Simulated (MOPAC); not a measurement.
# GeNH5O (SMILES [NH2][GeH2][OH]): a chain of runs

Wanted: a structure relaxation (singlet GeNH5O, PM6-D3H4), then the harmonic vibrations (singlet GeNH5O, PM6-D3H4), then the charge distribution (singlet GeNH5O, PM6-D3H4), then the energy (doublet GeNH5O+, PM6-D3H4), then a structure relaxation (doublet GeNH5O+, PM6-D3H4) of GeH5NO. 

The results are computed with MOPAC 23.2.5.

5 further runs of the same task are left out: 2 that didn't finish, 3 set aside as unsound or not needed.

## (1) Starting point

GeNH5O: 8 atoms, total charge 0, spin state singlet. SMILES: `[NH2][GeH2][OH]`. All atoms were displaced at random from a relaxed shape. The run starts from this shape.

Bond lengths: N1–Ge2 1.842 Å, Ge2–O3 1.771 Å, N1–H4 0.959 Å, N1–H5 0.910 Å, Ge2–H6 1.461 Å, Ge2–H7 1.507 Å, O3–H8 0.957 Å. Angles: N1–Ge2–O3 101.1°, N1–Ge2–H6 116.7°, N1–Ge2–H7 106.4°, O3–Ge2–H6 106.0°, O3–Ge2–H7 110.1°, Ge2–N1–H4 114.0°, Ge2–N1–H5 118.8°, Ge2–O3–H8 120.3°, H6–Ge2–H7 115.5°, H4–N1–H5 110.7°.

## (2) A structure relaxation at PM6-D3H4 (run 1)

run.mop reads:

```
PM6-D3H4 CYCLES=300 GNORM=0.5 EF AUX(PRECISION=6) THREADS=1
GeH5NO

N     -0.965384     0.596814    -0.840900
Ge     0.554286     0.166394     0.107860
O      0.114568    -1.422403     0.755203
H     -1.771231     0.227144    -0.474685
H     -1.094355     1.461727    -1.092096
H      0.863950     1.002233     1.265451
H      1.661546     0.023674    -0.903818
H      0.779474    -1.978819     1.161459
```

On the command line:

```bash
$ mopac run.mop
```

run.out, shortened:

```text
MOPAC v23.2.5
PM6-D3H4 CALCULATION RESULTS
[...]
 *  GNORM      - EXIT WHEN GRADIENT NORM DROPS BELOW 0.500
[...]
           Empirical Formula: H5 N O Ge  =     8 atoms
      MOLECULAR POINT GROUP   :   C1
[...]
 CYCLE:     1 TIME:   0.008 TIME LEFT:  2.00D  GRAD.:   135.876 HEAT: -25.88143
[...]
 CYCLE:    43 TIME:   0.000 TIME LEFT:  2.00D  GRAD.:     0.477 HEAT: -44.85122
[...]
     SCF FIELD WAS ACHIEVED
[...]
          FINAL HEAT OF FORMATION =        -44.85122 KCAL/MOL =    -187.65752 KJ/MOL
          COSMO AREA              =        100.76 SQUARE ANGSTROMS
          COSMO VOLUME            =         86.34 CUBIC ANGSTROMS
          GRADIENT NORM           =          0.47712          =       0.16869 PER ATOM
          IONIZATION POTENTIAL    =          9.627380 EV
          HOMO LUMO ENERGIES (EV) =         -9.627  1.235
          NO. OF FILLED LEVELS    =         10
          MOLECULAR WEIGHT        =        107.6356         POINT GROUP:  C1
[...]
                             CARTESIAN COORDINATES
   1    N       -0.937906879     0.661489072    -0.771214730
   2   Ge        0.597414945     0.178287902     0.041187267
   3    O        0.270595057    -1.301052279     1.006573541
   4    H       -1.281334723     0.100456558    -1.553292712
   5    H       -1.715795617     0.982298383    -0.189490952
   6    H        0.932766037     1.146808232     1.135565274
   7    H        1.593133964    -0.257183024    -0.994343290
   8    H       -0.179476969    -2.061946146     0.862400410
           Empirical Formula: H5 N O Ge  =     8 atoms
      MOLECULAR POINT GROUP   :   C1
[...]
              NET ATOMIC CHARGES AND DIPOLE CONTRIBUTIONS
  ATOM NO.   TYPE          CHARGE      No. of ELECS.   s-Pop       p-Pop
    1          N          -0.762969        5.7630     1.56195     4.20102
    2         Ge           0.742081        3.2579     1.14594     2.11198
    3          O          -0.830231        6.8302     1.67270     5.15753
    4          H           0.236563        0.7634     0.76344
    5          H           0.240191        0.7598     0.75981
    6          H           0.034210        0.9658     0.96579
    7          H           0.006374        0.9936     0.99363
    8          H           0.333781        0.6662     0.66622
 DIPOLE           X         Y         Z       TOTAL
 POINT-CHG.     0.966     1.522    -1.486     2.336
 HYBRID        -1.259    -1.085     0.063     1.663
 SUM           -0.292     0.437    -1.422     1.516
[...]
 * JOB ENDED NORMALLY *
[...]
```

It took 0.08 s on 1 thread of Arm Neoverse V2, shared host.

Steps, from the record of the run:

```tsv
step	energy from the first frame kept (eV)	largest force (eV/Å)
0	0.0000	3.8079
2	-0.3084	1.0444
4	-0.3547	0.3773
6	-0.3810	0.3717
8	-0.4352	0.6509
10	-0.5114	0.8917
12	-0.5472	0.2361
14	-0.5732	0.5117
16	-0.6323	0.6920
18	-0.6937	0.4359
20	-0.7340	0.4419
22	-0.7564	0.2954
24	-0.7760	0.3660
26	-0.7927	0.2568
28	-0.8016	0.2928
30	-0.8155	0.1362
32	-0.8194	0.1500
34	-0.8209	0.0894
36	-0.8219	0.0796
38	-0.8223	0.0198
40	-0.8226	0.0225
42	-0.8226	0.0124
```

After the run. Bond lengths: N1–Ge2 1.803 Å, Ge2–O3 1.796 Å, N1–H4 1.022 Å, N1–H5 1.023 Å, Ge2–H6 1.499 Å, Ge2–H7 1.501 Å, O3–H8 0.896 Å. Angles: N1–Ge2–O3 107.9°, N1–Ge2–H6 110.3°, N1–Ge2–H7 109.4°, O3–Ge2–H6 100.4°, O3–Ge2–H7 104.6°, Ge2–N1–H4 118.9°, Ge2–N1–H5 118.4°, Ge2–O3–H8 134.8°, H6–Ge2–H7 122.9°, H4–N1–H5 110.6°.

## (3) The harmonic vibrations at PM6-D3H4 (run 2)

mol.mop reads:

```
pm6-d3h4 let thermo force threads=1 aux(precision=6)
GeH5NO charge 0

N -0.937907 1 0.661489 1 -0.771215 1
Ge 0.597415 1 0.178288 1 0.041187 1
O 0.270595 1 -1.301052 1 1.006574 1
H -1.281335 1 0.100457 1 -1.553293 1
H -1.715796 1 0.982298 1 -0.189491 1
H 0.932766 1 1.146808 1 1.135565 1
H 1.593134 1 -0.257183 1 -0.994343 1
H -0.179477 1 -2.061946 1 0.862400 1
```

On the command line:

```bash
$ mopac mol.mop
```

mol.out, shortened:

```text
MOPAC v23.2.5
PM6-D3H4 CALCULATION RESULTS
[...]
           Empirical Formula: H5 N O Ge  =     8 atoms
      MOLECULAR POINT GROUP   :   C1
[...]
 DIPOLE           X         Y         Z       TOTAL
 POINT-CHG.    -0.254    -2.259     0.539     2.336
 HYBRID        -0.752     1.459     0.265     1.663
 SUM           -1.007    -0.800     0.804     1.516
          GRADIENT NORM =   0.49448
[...]
          ZERO POINT ENERGY      30.364 KCAL/MOL
[...]
 FREQUENCY           175.56         O 3 -- H 8         +61.8% (103.0%)      0.1%
[...]
 FREQUENCY           193.24         N 1 -- Ge2         +33.6% (132.8%)      2.9%
[...]
 FREQUENCY          2383.13         O 3 -- H 8         +97.6% ( 99.0%)     97.5%
[...]
 FREQUENCY          2396.02         Ge2 -- H 6         +56.0% ( 73.4%)     99.7%
[...]
 FREQUENCY          2769.36         N 1 -- H 5         +50.7% ( 73.9%)     97.7%
[...]
 FREQUENCY          2901.61         N 1 -- H 4         +51.1% ( 69.0%)     99.2%
[...]
   TEMP. (K)   PARTITION FUNCTION   H.O.F.    ENTHALPY  HEAT CAPACITY ENTROPY
                                   KCAL/MOL   CAL/MOLE    CAL/K/MOL  CAL/K/MOL
 298.00  VIB.     0.6198D+01                  1783.4416    13.4611     9.6099
         ROT.     0.4125D+05                   888.2803     2.9808    24.0996
         INT.     0.2557D+06                  2671.7219    16.4420    33.7095
         TRA.     0.1080D+28                  1480.4672     4.9680    39.9351
         TOT.                      -44.851    4152.1891    21.4100    73.6446
 200.00  VIB.     0.2443D+01                   689.4457     8.6365     5.2224
         ROT.     0.2268D+05                   596.1613     2.9808    22.9110
[...]
           FORCE CONSTANT IN CARTESIAN COORDINATES (Millidynes/A)
    ATOM   CHEMICAL       X               Y               Z
   NUMBER   SYMBOL  FORCE CONSTANT  FORCE CONSTANT  FORCE CONSTANT
      1       N        5.777819        1.593373        6.274807
      2      Ge        4.383343        4.252639        5.397931
      3       O        0.581166        5.145909        0.659721
      4       H        1.696724        0.435761        3.533614
      5       H        1.677163        0.618790        3.373248
      6       H        0.635806        0.539310        2.625238
      7       H        0.605660        0.681892        2.488427
      8       H        0.211311        2.617756        0.589670
[...]
 * JOB ENDED NORMALLY *
[...]
```

It took 0.08 s on 1 thread of Arm Neoverse V2, shared host.

## (4) The charge distribution at PM6-D3H4 (run 3)

calc.mop reads:

```
PM6-D3H4 BONDS 1SCF BONDS MULLIK AUX(PRECISION=9) THREADS=1
GeH5NO
[NH2][GeH2][OH]
N     -0.937907 +1     0.661489 +1    -0.771215 +1
Ge     0.597415 +1     0.178288 +1     0.041187 +1
O      0.270595 +1    -1.301052 +1     1.006574 +1
H     -1.281335 +1     0.100457 +1    -1.553293 +1
H     -1.715796 +1     0.982298 +1    -0.189491 +1
H      0.932766 +1     1.146808 +1     1.135565 +1
H      1.593134 +1    -0.257183 +1    -0.994343 +1
H     -0.179477 +1    -2.061946 +1     0.862400 +1
```

On the command line:

```bash
$ mopac calc.mop
```

calc.out:

```text
MOPAC v23.2.5
PM6-D3H4 CALCULATION RESULTS

 *  PM6-D3H4   - CORRECT DISPERSION AND HYDROGEN BOND TERMS USING THE D3H4 METHOD
 *  1SCF       - DO 1 SCF AND THEN STOP
 *  THREADS=1  - MULTI-THREADING NOT USED
 *  AUX        - OUTPUT AUXILIARY INFORMATION
 *  BONDS      - FINAL BOND-ORDER MATRIX TO BE PRINTED
 *  MULLIK     - THE MULLIKEN ANALYSIS TO BE PERFORMED
PM6-D3H4 BONDS 1SCF BONDS MULLIK AUX(PRECISION=9) THREADS=1
 GeH5NO
 [NH2][GeH2][OH]
   ATOM   CHEMICAL          X               Y               Z
  NUMBER   SYMBOL      (ANGSTROMS)     (ANGSTROMS)     (ANGSTROMS)

     1       N         -0.93790700  *   0.66148900  *  -0.77121500  *
     2      Ge          0.59741500  *   0.17828800  *   0.04118700  *
     3       O          0.27059500  *  -1.30105200  *   1.00657400  *
     4       H         -1.28133500  *   0.10045700  *  -1.55329300  *
     5       H         -1.71579600  *   0.98229800  *  -0.18949100  *
     6       H          0.93276600  *   1.14680800  *   1.13556500  *
     7       H          1.59313400  *  -0.25718300  *  -0.99434300  *
     8       H         -0.17947700  *  -2.06194600  *   0.86240000  *

          CARTESIAN COORDINATES

    NO.       ATOM           X           Y           Z

     1         N         -0.9379      0.6615     -0.7712
     2        Ge          0.5974      0.1783      0.0412
     3         O          0.2706     -1.3011      1.0066
     4         H         -1.2813      0.1005     -1.5533
     5         H         -1.7158      0.9823     -0.1895
     6         H          0.9328      1.1468      1.1356
     7         H          1.5931     -0.2572     -0.9943
     8         H         -0.1795     -2.0619      0.8624

           Empirical Formula: H5 N O Ge  =     8 atoms

      MOLECULAR POINT GROUP   :   C1

      RHF CALCULATION, NO. OF DOUBLY OCCUPIED LEVELS = 10

 -------------------------------------------------------------------------------
 PM6-D3H4 BONDS 1SCF BONDS MULLIK AUX(PRECISION=9) THREADS=1
 GeH5NO
 [NH2][GeH2][OH]

     1SCF WAS SPECIFIED, SO BFGS WAS NOT USED
     SCF FIELD WAS ACHIEVED

                              PM6-D3H4 CALCULATION

          FINAL HEAT OF FORMATION =        -44.85126 KCAL/MOL =    -187.65767 KJ/MOL

          COSMO AREA              =        100.76 SQUARE ANGSTROMS
          COSMO VOLUME            =         86.34 CUBIC ANGSTROMS

          IONIZATION POTENTIAL    =          9.627413 EV
          HOMO LUMO ENERGIES (EV) =         -9.627  1.235
          NO. OF FILLED LEVELS    =         10
          MOLECULAR WEIGHT        =        107.6356         POINT GROUP:  C1

          MOLECULAR DIMENSIONS (Angstroms)

            Atom       Atom       Distance
            H     6    H     4     3.63690
            H     5    H     8     3.46891
            H     7    H     5     2.79108

          SCF CALCULATIONS        =          1

          WALL-CLOCK TIME         =      0.008 SECONDS
          COMPUTATION TIME        =      0.008 SECONDS

   ATOM   CHEMICAL          X               Y               Z
  NUMBER   SYMBOL      (ANGSTROMS)     (ANGSTROMS)     (ANGSTROMS)

     1       N         -0.93790700  *   0.66148900  *  -0.77121500  *
     2      Ge          0.59741500  *   0.17828800  *   0.04118700  *
     3       O          0.27059500  *  -1.30105200  *   1.00657400  *
     4       H         -1.28133500  *   0.10045700  *  -1.55329300  *
     5       H         -1.71579600  *   0.98229800  *  -0.18949100  *
     6       H          0.93276600  *   1.14680800  *   1.13556500  *
     7       H          1.59313400  *  -0.25718300  *  -0.99434300  *
     8       H         -0.17947700  *  -2.06194600  *   0.86240000  *

                             CARTESIAN COORDINATES

   1    N       -0.937907000     0.661489000    -0.771215000
   2   Ge        0.597415000     0.178288000     0.041187000
   3    O        0.270595000    -1.301052000     1.006574000
   4    H       -1.281335000     0.100457000    -1.553293000
   5    H       -1.715796000     0.982298000    -0.189491000
   6    H        0.932766000     1.146808000     1.135565000
   7    H        1.593134000    -0.257183000    -0.994343000
   8    H       -0.179477000    -2.061946000     0.862400000

           Empirical Formula: H5 N O Ge  =     8 atoms

      MOLECULAR POINT GROUP   :   C1

                  EIGENVALUES
 -29.67549 -27.77402 -19.91269 -16.62687 -16.24468 -13.23984 -12.77455 -11.80162
 -10.61772  -9.62741   1.23461   1.41316   2.83953   3.19857   5.81531   6.91692
   7.05657

              NET ATOMIC CHARGES AND DIPOLE CONTRIBUTIONS

  ATOM NO.   TYPE          CHARGE      No. of ELECS.   s-Pop       p-Pop
    1          N          -0.762962        5.7630     1.56194     4.20102
    2         Ge           0.742080        3.2579     1.14595     2.11197
    3          O          -0.830234        6.8302     1.67269     5.15755
    4          H           0.236564        0.7634     0.76344
    5          H           0.240193        0.7598     0.75981
    6          H           0.034208        0.9658     0.96579
    7          H           0.006375        0.9936     0.99363
    8          H           0.333776        0.6662     0.66622
 DIPOLE           X         Y         Z       TOTAL
 POINT-CHG.     0.966     1.522    -1.486     2.336
 HYBRID        -1.259    -1.085     0.063     1.663
 SUM           -0.292     0.437    -1.423     1.516

          ATOMIC ORBITAL ELECTRON POPULATIONS

     Atom    s        px        py        pz
    1  N   1.56194   1.26599   1.61394   1.32109
    2 Ge   1.14595   0.71210   0.63657   0.76331
    3  O   1.67269   1.83178   1.47964   1.84613
    4  H   0.76344
    5  H   0.75981
    6  H   0.96579
    7  H   0.99363
    8  H   0.66622

          BONDING CONTRIBUTION OF EACH M.O.

  1.4064  1.3402  1.6542  1.8626  1.7322  1.5392  1.2270  0.7246  1.0165  0.4170
 -1.5029 -1.8849 -2.0775 -1.9025 -1.8834 -1.7955 -1.8732

            (VALENCIES)   BOND ORDERS

     1  N     (2.876)     2 Ge 0.938     4  H 0.926     5  H 0.924     3  O 0.069

     2 Ge     (3.575)     6  H 0.953     7  H 0.944     1  N 0.938     3  O 0.723

     3  O     (1.695)     8  H 0.874     2 Ge 0.723     1  N 0.069     7  H 0.021

     4  H     (0.944)     1  N 0.926

     5  H     (0.942)     1  N 0.924

     6  H     (0.999)     2 Ge 0.953     7  H 0.016

     7  H     (1.000)     2 Ge 0.944     3  O 0.021     6  H 0.016

     8  H     (0.889)     3  O 0.874

           MULLIKEN POPULATION ANALYSIS

        MULLIKEN POPULATIONS AND CHARGES

      NO.  ATOM   POPULATION      CHARGE
        1    N     5.946392     -0.946392
        2   Ge     3.168463      0.831537
        3    O     6.883118     -0.883118
        4    H     0.708518      0.291482
        5    H     0.704424      0.295576
        6    H     0.961583      0.038417
        7    H     0.994195      0.005805
        8    H     0.633307      0.366693

 *                    *
 * JOB ENDED NORMALLY *
 *                    *

 TOTAL JOB TIME:             0.02 SECONDS

 == MOPAC DONE ==
```

It took 0.04 s on 1 thread of Arm Neoverse V2, shared host.

Atomic charges (e):

```tsv
atom	program's own	Mulliken
N1	-0.763	-0.946
Ge2	+0.742	+0.832
O3	-0.830	-0.883
H4	+0.237	+0.291
H5	+0.240	+0.296
H6	+0.034	+0.038
H7	+0.006	+0.006
H8	+0.334	+0.367
```

[end of part 1 of 2]
